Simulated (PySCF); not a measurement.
# C₂H₈N₂Si: core binding energies at several levels of theory, part 2 of 4

PySCF 2.14.0. Atoms count from 0.

### 5 Core holes by ΔSCF: PBE0, X2C

What the job is given:

```
{"job": {"kind": "xps", "xc": "PBE0"}, "charge": 0, "multiplicity": 1}
C      2.502453     0.090375    -0.045361
C      1.093421    -0.372179     0.136313
N      0.107429     0.133773    -0.474636
Si    -1.552158    -0.414453    -0.275216
N     -2.657926     0.823945     0.190343
H      3.130784    -0.739855    -0.409721
H      2.930590     0.406103     0.920555
H      2.541539     0.923025    -0.760009
H      0.975750    -1.212831     0.862896
H     -1.983039    -0.929943    -1.605537
H     -1.610229    -1.485043     0.776615
H     -2.621566     1.183871     1.137922
H     -2.850945     1.575659    -0.463147
```

Method: delta-SCF UKS PBE0, pcX-2 on the ionised atom, pcseg-1 elsewhere, spin-free X2C.

The log of the run:

```text
ground state, core basis on atom 0 (C), 145 functions
  cycle   1  E = -480.24056111  |g| = 5.19e-01
  cycle   2  E = -480.15687089  |g| = 8.02e-01
  cycle   3  E = -480.29991746  |g| = 1.25e-01
  cycle   4  E = -480.30320483  |g| = 4.09e-02
  cycle   5  E = -480.30355971  |g| = 1.09e-02
  cycle   6  E = -480.30358657  |g| = 2.56e-03
  cycle   7  E = -480.30358707  |g| = 4.20e-04
  E(ground) = -480.30368466 Eh
hole in C 1s of atom 0
  cycle   1  E = -469.08178848  |g| = 1.51e+00
  cycle   2  E = -468.67374466  |g| = 1.63e+00
  cycle   3  E = -469.55855317  |g| = 4.06e-01
  cycle   4  E = -469.57814369  |g| = 3.45e-01
  cycle   5  E = -469.63125441  |g| = 2.55e-02
  cycle   6  E = -469.63148430  |g| = 1.36e-02
  cycle   7  E = -469.63156490  |g| = 3.05e-03
  cycle   8  E = -469.63157227  |g| = 1.15e-03
  cycle   9  E = -469.63157390  |g| = 5.12e-04
  cycle  10  E = -469.63157407  |g| = 2.22e-04
  E(ion) = -469.63169836 Eh   <S^2> = 0.7626   hole on atom = 1.000   binding energy = 290.400 eV
ground state, core basis on atom 1 (C), 145 functions
  cycle   1  E = -480.30717518  |g| = 5.95e-02
  cycle   2  E = -480.30712307  |g| = 2.33e-02
  cycle   3  E = -480.30708262  |g| = 2.71e-02
  cycle   4  E = -480.30724029  |g| = 5.34e-03
  cycle   5  E = -480.30724618  |g| = 3.23e-04
  E(ground) = -480.30740222 Eh
hole in C 1s of atom 1
  cycle   1  E = -469.02934099  |g| = 1.51e+00
  cycle   2  E = -466.93075994  |g| = 2.22e+00
  cycle   3  E = -469.20578025  |g| = 8.84e-01
  cycle   4  E = -469.54267946  |g| = 3.27e-01
  cycle   5  E = -469.57211748  |g| = 2.24e-01
  cycle   6  E = -469.59253598  |g| = 5.37e-02
  cycle   7  E = -469.59385852  |g| = 1.87e-02
  cycle   8  E = -469.59410395  |g| = 5.35e-03
  cycle   9  E = -469.59417532  |g| = 3.38e-03
  cycle  10  E = -469.59422267  |g| = 2.02e-03
  cycle  11  E = -469.59424154  |g| = 8.84e-04
  cycle  12  E = -469.59424264  |g| = 2.51e-04
  E(ion) = -469.59442493 Eh   <S^2> = 0.8033   hole on atom = 1.000   binding energy = 291.515 eV
ground state, core basis on atom 2 (N), 145 functions
  cycle   1  E = -480.31780318  |g| = 7.62e-02
  cycle   2  E = -480.31732222  |g| = 5.52e-02
  cycle   3  E = -480.31750393  |g| = 4.75e-02
  cycle   4  E = -480.31799060  |g| = 2.39e-03
  cycle   5  E = -480.31799210  |g| = 4.38e-04
  E(ground) = -480.31819698 Eh
hole in N 1s of atom 2
  cycle   1  E = -464.78126254  |g| = 1.87e+00
  cycle   2  E = -464.10650992  |g| = 2.09e+00
  cycle   3  E = -465.43198634  |g| = 4.09e-01
  cycle   4  E = -465.48223749  |g| = 1.96e-01
  cycle   5  E = -465.49851457  |g| = 5.00e-02
  cycle   6  E = -465.49953267  |g| = 1.31e-02
  cycle   7  E = -465.49962539  |g| = 3.78e-03
  cycle   8  E = -465.49964296  |g| = 1.65e-03
  cycle   9  E = -465.49964780  |g| = 1.01e-03
  cycle  10  E = -465.49964924  |g| = 3.79e-04
  E(ion) = -465.49987830 Eh   <S^2> = 0.7701   hole on atom = 1.000   binding energy = 403.227 eV
ground state, core basis on atom 3 (Si), 156 functions
  cycle   1  E = -480.37801696  |g| = 2.12e-01
  cycle   2  E = -480.37796124  |g| = 4.98e-02
  cycle   3  E = -480.37763275  |g| = 5.94e-02
  cycle   4  E = -480.37834235  |g| = 1.45e-02
  cycle   5  E = -480.37838699  |g| = 1.96e-03
  cycle   6  E = -480.37838796  |g| = 2.16e-04
  E(ground) = -480.37854316 Eh
hole in Si 1s of atom 3
  cycle   1  E = -411.52012492  |g| = 4.38e+00
  cycle   2  E = -411.90117058  |g| = 1.91e+00
  cycle   3  E = -412.38648724  |g| = 6.31e-01
  cycle   4  E = -412.55992371  |g| = 2.51e-01
  cycle   5  E = -412.58801958  |g| = 9.02e-02
  cycle   6  E = -412.59126848  |g| = 2.75e-02
  cycle   7  E = -412.59160477  |g| = 6.27e-03
  cycle   8  E = -412.59162472  |g| = 1.53e-03
  cycle   9  E = -412.59162572  |g| = 4.65e-04
  E(ion) = -412.59175018 Eh   <S^2> = 0.7518   hole on atom = 1.000   binding energy = 1844.573 eV
hole in Si 2p of atom 3
  cycle   1  E = -476.13330180  |g| = 1.23e+00
  cycle   2  E = -476.13976779  |g| = 9.66e-01
  cycle   3  E = -476.42829700  |g| = 2.38e-01
  cycle   4  E = -476.45498191  |g| = 8.11e-02
  cycle   5  E = -476.45737593  |g| = 3.80e-02
  cycle   6  E = -476.45794307  |g| = 1.26e-02
  cycle   7  E = -476.45802198  |g| = 1.24e-03
  cycle   8  E = -476.45802325  |g| = 8.68e-04
  cycle   9  E = -476.45802345  |g| = 2.34e-04
  E(ion) = -476.45813737 Eh   <S^2> = 0.7526   hole on atom = 1.002   binding energy = 106.680 eV
  2p3/2 = 106.463 eV   2p1/2 = 107.079 eV
ground state, core basis on atom 4 (N), 145 functions
  cycle   1  E = -480.31754421  |g| = 7.33e-02
  cycle   2  E = -480.31755377  |g| = 1.78e-02
  cycle   3  E = -480.31752511  |g| = 2.15e-02
  cycle   4  E = -480.31762098  |g| = 2.98e-03
  cycle   5  E = -480.31762311  |g| = 9.66e-04
  cycle   6  E = -480.31762440  |g| = 8.55e-05
  E(ground) = -480.31764698 Eh
hole in N 1s of atom 4
  cycle   1  E = -464.77721736  |g| = 1.86e+00
  cycle   2  E = -464.50715754  |g| = 1.82e+00
  cycle   3  E = -465.44684098  |g| = 2.57e-01
  cycle   4  E = -465.46676478  |g| = 7.00e-02
  cycle   5  E = -465.46902220  |g| = 2.43e-02
  cycle   6  E = -465.46928883  |g| = 8.22e-03
  cycle   7  E = -465.46931586  |g| = 3.15e-03
  cycle   8  E = -465.46932132  |g| = 6.25e-04
  cycle   9  E = -465.46932156  |g| = 1.98e-04
  E(ion) = -465.46929382 Eh   <S^2> = 0.7602   hole on atom = 1.000   binding energy = 404.044 eV
```

It took 35 s on 1 thread of Arm Neoverse V2, shared host; peak memory 0.65 GiB.

Binding energies by hole, beside the orbital energy of the ground state; the difference holds orbital relaxation and, for a density functional, its self-interaction error:

```
       hole  stands for                 environment  ΔSCF (eV; 2p as the shell's mean)  −ε (eV)   ⟨S²⟩
  C1s on C0          C0               methyl carbon                             290.40    278.4  0.763
  C1s on C1          C1                  C=N carbon                             291.51    279.9  0.803
  N1s on N2          N2              imine nitrogen                             403.23    390.9  0.770
Si1s on Si3         Si3  silicon bonded to 2 N, 2 H                            1844.57   1806.7  0.752
Si2p on Si3         Si3  silicon bonded to 2 N, 2 H                             106.67     99.5  0.753
  N1s on N4          N4  nitrogen bonded to Si, 2 H                             404.04    391.0  0.760
```

With the spin-orbit splitting: Si3 2p3/2 106.46, 2p1/2 107.08 eV. The table gives each 2p level as the mean over the whole 2p shell (two parts 2p3/2, one part 2p1/2), which differs a little from the single hole in the log.

### 6 X-ray photoelectron lines: PBE, X2C

Same as in step 5 but for these lines:

```diff
@@ -1,2 +1,2 @@
-{"job": {"kind": "xps", "xc": "PBE0"}, "charge": 0, "multiplicity": 1}
+{"job": {"kind": "xps", "xc": "PBE"}, "charge": 0, "multiplicity": 1}
 C      2.502453     0.090375    -0.045361
```

With the program's defaults for keys left out, this is: delta-SCF UKS PBE, pcX-2 on the ionised atom, pcseg-1 elsewhere, spin-free X2C.

The log of the run:

```text
ground state, core basis on atom 0 (C), 145 functions
  cycle   1  E = -480.15997166  |g| = 6.56e-01
  cycle   2  E = -479.83622969  |g| = 1.32e+00
  cycle   3  E = -480.24354847  |g| = 2.75e-01
  cycle   4  E = -480.26112591  |g| = 7.17e-02
  cycle   5  E = -480.26212811  |g| = 3.27e-02
  cycle   6  E = -480.26237367  |g| = 7.19e-03
  cycle   7  E = -480.26238762  |g| = 1.49e-03
  cycle   8  E = -480.26238811  |g| = 5.13e-04
  cycle   9  E = -480.26238951  |g| = 9.55e-05
  E(ground) = -480.26252527 Eh
hole in C 1s of atom 0
  cycle   1  E = -469.05291036  |g| = 1.52e+00
  cycle   2  E = -465.32750811  |g| = 2.72e+00
  cycle   3  E = -469.08722866  |g| = 9.89e-01
  cycle   4  E = -469.48170370  |g| = 5.29e-01
  cycle   5  E = -469.56512235  |g| = 3.00e-01
  cycle   6  E = -469.59790440  |g| = 1.27e-01
  cycle   7  E = -469.60529188  |g| = 1.77e-02
  cycle   8  E = -469.60547938  |g| = 5.40e-03
  cycle   9  E = -469.60549529  |g| = 2.02e-03
  cycle  10  E = -469.60549729  |g| = 5.72e-04
  cycle  11  E = -469.60549765  |g| = 1.47e-04
  E(ion) = -469.60566798 Eh   <S^2> = 0.7603   hole on atom = 1.000   binding energy = 289.988 eV
ground state, core basis on atom 1 (C), 145 functions
  cycle   1  E = -480.26556137  |g| = 7.42e-02
  cycle   2  E = -480.26516765  |g| = 4.60e-02
  cycle   3  E = -480.26454990  |g| = 6.92e-02
  cycle   4  E = -480.26562341  |g| = 1.32e-02
  cycle   5  E = -480.26566539  |g| = 1.18e-03
  cycle   6  E = -480.26566646  |g| = 4.63e-04
  E(ground) = -480.26587746 Eh
hole in C 1s of atom 1
  cycle   1  E = -469.00546721  |g| = 1.52e+00
  cycle   2  E = -466.16146428  |g| = 2.58e+00
  cycle   3  E = -469.06005961  |g| = 1.01e+00
  cycle   4  E = -469.44526207  |g| = 5.44e-01
  cycle   5  E = -469.50652320  |g| = 3.77e-01
  cycle   6  E = -469.56735619  |g| = 1.08e-01
  cycle   7  E = -469.57336479  |g| = 1.77e-02
  cycle   8  E = -469.57338201  |g| = 1.61e-02
  cycle   9  E = -469.57356846  |g| = 1.99e-03
  cycle  10  E = -469.57357155  |g| = 7.90e-04
  cycle  11  E = -469.57357267  |g| = 5.74e-04
  cycle  12  E = -469.57357313  |g| = 1.25e-04
  E(ion) = -469.57380584 Eh   <S^2> = 0.7867   hole on atom = 1.000   binding energy = 290.946 eV
ground state, core basis on atom 2 (N), 145 functions
  cycle   1  E = -480.27601176  |g| = 9.47e-02
  cycle   2  E = -480.27407037  |g| = 9.89e-02
  cycle   3  E = -480.27441361  |g| = 9.11e-02
  cycle   4  E = -480.27627745  |g| = 4.36e-03
  cycle   5  E = -480.27628130  |g| = 1.11e-03
  cycle   6  E = -480.27628021  |g| = 2.89e-04
  E(ground) = -480.27655336 Eh
hole in N 1s of atom 2
  cycle   1  E = -464.75165064  |g| = 1.89e+00
  cycle   2  E = -461.91439585  |g| = 2.70e+00
  cycle   3  E = -464.79381073  |g| = 1.15e+00
  cycle   4  E = -465.41898303  |g| = 3.67e-01
  cycle   5  E = -465.45892861  |g| = 1.67e-01
  cycle   6  E = -465.46899104  |g| = 4.88e-02
  cycle   7  E = -465.47056613  |g| = 6.43e-03
  cycle   8  E = -465.47058309  |g| = 2.66e-03
  cycle   9  E = -465.47058807  |g| = 8.60e-04
  cycle  10  E = -465.47058715  |g| = 3.08e-04
  E(ion) = -465.47089149 Eh   <S^2> = 0.7650   hole on atom = 1.000   binding energy = 402.883 eV
ground state, core basis on atom 3 (Si), 156 functions
  cycle   1  E = -480.33710322  |g| = 2.70e-01
  cycle   2  E = -480.33675445  |g| = 7.10e-02
  cycle   3  E = -480.33509288  |g| = 1.07e-01
  cycle   4  E = -480.33722812  |g| = 3.85e-02
  cycle   5  E = -480.33756174  |g| = 6.23e-03
  cycle   6  E = -480.33757310  |g| = 1.02e-03
  cycle   7  E = -480.33757334  |g| = 2.69e-04
  E(ground) = -480.33777842 Eh
hole in Si 1s of atom 3
  cycle   1  E = -411.51340499  |g| = 4.42e+00
  cycle   2  E = -411.19557403  |g| = 2.46e+00
  cycle   3  E = -411.90440877  |g| = 1.08e+00
  cycle   4  E = -412.45873557  |g| = 5.15e-01
  cycle   5  E = -412.53997312  |g| = 3.48e-01
  cycle   6  E = -412.59022812  |g| = 9.76e-02
  cycle   7  E = -412.59487786  |g| = 2.35e-02
  cycle   8  E = -412.59515527  |g| = 7.09e-03
  cycle   9  E = -412.59517702  |g| = 2.38e-03
  cycle  10  E = -412.59517951  |g| = 7.21e-04
  cycle  11  E = -412.59518015  |g| = 1.99e-04
  E(ion) = -412.59534436 Eh   <S^2> = 0.7514   hole on atom = 1.000   binding energy = 1843.366 eV
hole in Si 2p of atom 3
  cycle   1  E = -476.10315702  |g| = 1.24e+00
  cycle   2  E = -475.72443505  |g| = 1.36e+00
  cycle   3  E = -476.33575519  |g| = 4.11e-01
  cycle   4  E = -476.41977815  |g| = 1.62e-01
  cycle   5  E = -476.42802255  |g| = 9.85e-02
  cycle   6  E = -476.43153632  |g| = 4.16e-02
  cycle   7  E = -476.43243587  |g| = 4.50e-03
  cycle   8  E = -476.43244264  |g| = 2.27e-03
  cycle   9  E = -476.43244619  |g| = 6.82e-04
  cycle  10  E = -476.43244641  |g| = 1.94e-04
  E(ion) = -476.43259930 Eh   <S^2> = 0.7518   hole on atom = 1.002   binding energy = 106.265 eV
  2p3/2 = 106.072 eV   2p1/2 = 106.696 eV
ground state, core basis on atom 4 (N), 145 functions
  cycle   1  E = -480.27632879  |g| = 9.23e-02
  cycle   2  E = -480.27621830  |g| = 3.25e-02
  cycle   3  E = -480.27600852  |g| = 4.60e-02
  cycle   4  E = -480.27645885  |g| = 8.87e-03
  cycle   5  E = -480.27647916  |g| = 3.47e-03
  cycle   6  E = -480.27647964  |g| = 4.38e-04
  E(ground) = -480.27652254 Eh
hole in N 1s of atom 4
  cycle   1  E = -464.74577082  |g| = 1.88e+00
  cycle   2  E = -462.26177440  |g| = 2.61e+00
  cycle   3  E = -465.00546318  |g| = 9.28e-01
  cycle   4  E = -465.25901293  |g| = 6.03e-01
  cycle   5  E = -465.38131301  |g| = 3.46e-01
  cycle   6  E = -465.43522639  |g| = 9.33e-02
  cycle   7  E = -465.43963940  |g| = 1.78e-02
  cycle   8  E = -465.43979793  |g| = 4.96e-03
  cycle   9  E = -465.43981214  |g| = 1.40e-03
  cycle  10  E = -465.43981424  |g| = 4.53e-04
  E(ion) = -465.43976950 Eh   <S^2> = 0.7582   hole on atom = 1.000   binding energy = 403.729 eV
```

It took 20 s on 1 thread of Arm Neoverse V2, shared host; peak memory 0.56 GiB.

The holes in one table. −ε is the ground-state orbital energy:

```
       hole  stands for                 environment  ΔSCF (eV; 2p as the shell's mean)  −ε (eV)   ⟨S²⟩
  C1s on C0          C0               methyl carbon                             289.99    269.1  0.760
  C1s on C1          C1                  C=N carbon                             290.95    270.5  0.787
  N1s on N2          N2              imine nitrogen                             402.88    380.0  0.765
Si1s on Si3         Si3  silicon bonded to 2 N, 2 H                            1843.37   1783.5  0.751
Si2p on Si3         Si3  silicon bonded to 2 N, 2 H                             106.28     94.0  0.752
  N1s on N4          N4  nitrogen bonded to Si, 2 H                             403.73    380.2  0.758
```

With the spin-orbit splitting: Si3 2p3/2 106.07, 2p1/2 106.70 eV. The table gives each 2p level as the mean over the whole 2p shell (two parts 2p3/2, one part 2p1/2), which differs a little from the single hole in the log.

(Continued in part 3 of 4.)
